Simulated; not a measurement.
**SnN2H6 (built from SMILES [NH2][SnH2][NH2]): a barrier at many levels of theory**

Aim: the barrier and energy of one elementary step (N2–H4 formed, Sn1–N2 loosened, N3–H4 broken) from LDA up to coupled cluster, on fixed structures, to see where each rung fails.

Program: an electronic-structure code, Gaussian basis. Level of theory: single points in def2-TZVPP on PBE0-D4/def2-TZVP structures. These are calculated values, not measurements.

Levels: SPW92, PBE-D4, BLYP-D4, r2SCAN-D4, B97M-V, PBE0-D4, B3LYP-D4, r2SCAN0-D4, BHLYP-D4, CAM-B3LYP-D4, wB97X-V, wB97M-V, B2PLYP, PBE-QIDH, RPA on PBE, Hartree-Fock, MP2, CCSD, CCSD(T). The reference is CCSD(T) at the basis limit, from triple and quadruple zeta. Zero-point energies come from PBE0-D4 vibrations.

Cores are frozen in the correlated methods. Filled d shells of the heavier atoms are correlated. Core potentials replace the inner electrons past krypton, and spin-orbit coupling is left out. B3LYP uses VWN-RPA correlation. B2PLYP carries no dispersion term here.

42 further runs of the same task are left out: 42 set aside as unsound or not needed. Runs told in other sessions of the task aren't counted.

## Step 1: The three structures

Charge 0, multiplicity 1. The folders r, ts and p hold the start, the saddle and the end; their coordinates stand in the first inputs.

```csv
pair,r (Å),ts (Å),p (Å)
N2–H4,3.332,1.196,1.018
Sn1–N2,2.033,2.192,2.413
N3–H4,1.012,1.475,2.872
```

## Step 2: SPW92/def2-TZVPP

Input file r/in.yaml:

```yaml
crystal:
  periodic: [false, false, false]
  atoms:
    - {symbol: Sn, position_ang: [-0.384511, 0.181834, 0.562501]}
    - {symbol: N, position_ang: [1.518894, -0.497530, 0.346138]}
    - {symbol: N, position_ang: [-1.338594, 0.023409, -1.213590]}
    - {symbol: H, position_ang: [-1.062669, -0.796298, -1.739427]}
    - {symbol: H, position_ang: [-0.498923, 1.834341, 0.998474]}
    - {symbol: H, position_ang: [-1.108914, -0.879897, 1.681721]}
    - {symbol: H, position_ang: [2.171773, 0.182701, -0.020437]}
    - {symbol: H, position_ang: [1.915310, -0.878020, 1.195937]}
    - {symbol: H, position_ang: [-1.212566, 0.829560, -1.811318]}
basis:
  gaussian: {orbitals: def2-TZVPP}
hamiltonian: {xc: lda}
```

Input file ts/in.yaml:

```yaml
crystal:
  periodic: [false, false, false]
  atoms:
    - {symbol: Sn, position_ang: [-0.749182, 0.430147, 0.650818]}
    - {symbol: N, position_ang: [1.145047, -0.440569, -0.028006]}
    - {symbol: N, position_ang: [-1.040938, -0.220817, -1.178583]}
    - {symbol: H, position_ang: [0.393670, -0.481665, -0.957539]}
    - {symbol: H, position_ang: [-0.442870, 2.044183, 1.164548]}
    - {symbol: H, position_ang: [-1.160759, -0.530998, 2.009751]}
    - {symbol: H, position_ang: [1.943595, 0.166386, -0.167628]}
    - {symbol: H, position_ang: [1.466585, -1.330670, 0.334810]}
    - {symbol: H, position_ang: [-1.555350, 0.364104, -1.828170]}
basis:
  gaussian: {orbitals: def2-TZVPP}
hamiltonian: {xc: lda}
```

Input file p/in.yaml:

```yaml
crystal:
  periodic: [false, false, false]
  atoms:
    - {symbol: Sn, position_ang: [-0.936446, 0.418983, 0.485074]}
    - {symbol: N, position_ang: [1.258964, -0.461695, 0.008270]}
    - {symbol: N, position_ang: [-1.731651, -0.113202, -1.176056]}
    - {symbol: H, position_ang: [1.014888, -0.896922, -0.878528]}
    - {symbol: H, position_ang: [-0.355659, 1.942183, 1.052612]}
    - {symbol: H, position_ang: [-1.094658, -0.641455, 1.821991]}
    - {symbol: H, position_ang: [1.988410, 0.222868, -0.157061]}
    - {symbol: H, position_ang: [1.617145, -1.172202, 0.637180]}
    - {symbol: H, position_ang: [-1.761192, 0.701542, -1.793483]}
basis:
  gaussian: {orbitals: def2-TZVPP}
hamiltonian: {xc: lda}
```

One command serves all of them, each in its own folder.

Run with:

```bash
$ dft run in.yaml --threads 4 --pin off --events-out ev --progress --plain --max-ram 9574MiB
```

After this run come: PBE-D4/def2-TZVPP; BLYP-D4/def2-TZVPP; r2SCAN-D4/def2-TZVPP; B97M-V/def2-TZVPP; PBE0-D4/def2-TZVPP; B3LYP-D4/def2-TZVPP; r2SCAN0-D4/def2-TZVPP; BHLYP-D4/def2-TZVPP; CAM-B3LYP-D4/def2-TZVPP; wB97X-V/def2-TZVPP; wB97M-V/def2-TZVPP; B2PLYP/def2-TZVPP; PBE-QIDH/def2-TZVPP; RPA on PBE/def2-TZVPP; CCSD(T)/def2-TZVPP; MP2/def2-QZVPP; SPW92/def2-SVP; PBE-D4/def2-SVP; PBE0-D4/def2-SVP; wB97M-V/def2-SVP; CCSD(T)/def2-SVP; Vibrations of the start structure; Vibrations of the end structure.

Q: Predict the outcome of this session. Wanted: barrier, CCSD(T)/CBS; reverse barrier, CCSD(T)/CBS; step energy, CCSD(T)/CBS; barrier with zero-point energy; step energy with zero-point energy; imaginary mode at the saddle; largest T1 diagnostic.

**Answer**, as computed:

| quantity | value |
| --- | --- |
| barrier, CCSD(T)/CBS | 1.974 eV |
| reverse barrier, CCSD(T)/CBS | 0.336 eV |
| step energy, CCSD(T)/CBS | +1.638 eV |
| barrier with zero-point energy | 1.872 eV |
| step energy with zero-point energy | +1.636 eV |
| imaginary mode at the saddle | 1147i cm⁻¹ |
| largest T1 diagnostic | 0.020 |

**Reading.** B2PLYP is the best functional here (-0.003 eV from CCSD(T)/CBS); SPW92 is the worst (-0.443 eV). By rung, the mean size of the error is: LDA 0.443, GGA 0.246, meta-GGA 0.064, hybrid 0.088, range-separated hybrid 0.106, double hybrid 0.034 eV. The double hybrids carry no dispersion term here, unlike the levels marked D4 or V. PBE-D4 gives a barrier 0.278 eV too low, outside chemical accuracy (1 kcal/mol, 0.043 eV). The barrier rises with the share of exact exchange, from BLYP-D4 through B3LYP-D4 to BHLYP-D4 (-0.214, -0.027, +0.236 eV). Hartree-Fock, with no correlation, is off by +0.670 eV. Zero-point motion lowers the barrier by 0.102 eV.

Time and hardware: 113 of the runs behind this (inputs of 4 to 9 atoms) took 0.35 s to 2.1 min of wall time each (median 3.6 s), on 4 threads of Intel Xeon at 2.5 GHz. For example: PBE-D4/def2-SVP (3 runs, 9 atoms), 1 to 1.1 s each; B3LYP-D4/def2-TZVPP (5 runs, 4 to 9 atoms), 0.61 to 3.6 s each; CAM-B3LYP-D4/def2-TZVPP (5 runs, 4 to 9 atoms), 0.66 to 4 s each; PBE0-D4/def2-TZVP relaxation (2 runs, 4 to 5 atoms), 2.4 to 11 s each; wB97M-V/def2-TZVPP (5 runs, 4 to 9 atoms), 1 to 9 s each; PBE0-D4/def2-TZVP vibrational analysis (5 runs, 4 to 9 atoms), 6.5 s to 2.1 min each. This isn't a like-for-like benchmark. The hosts were shared with other jobs. The program was a development build.
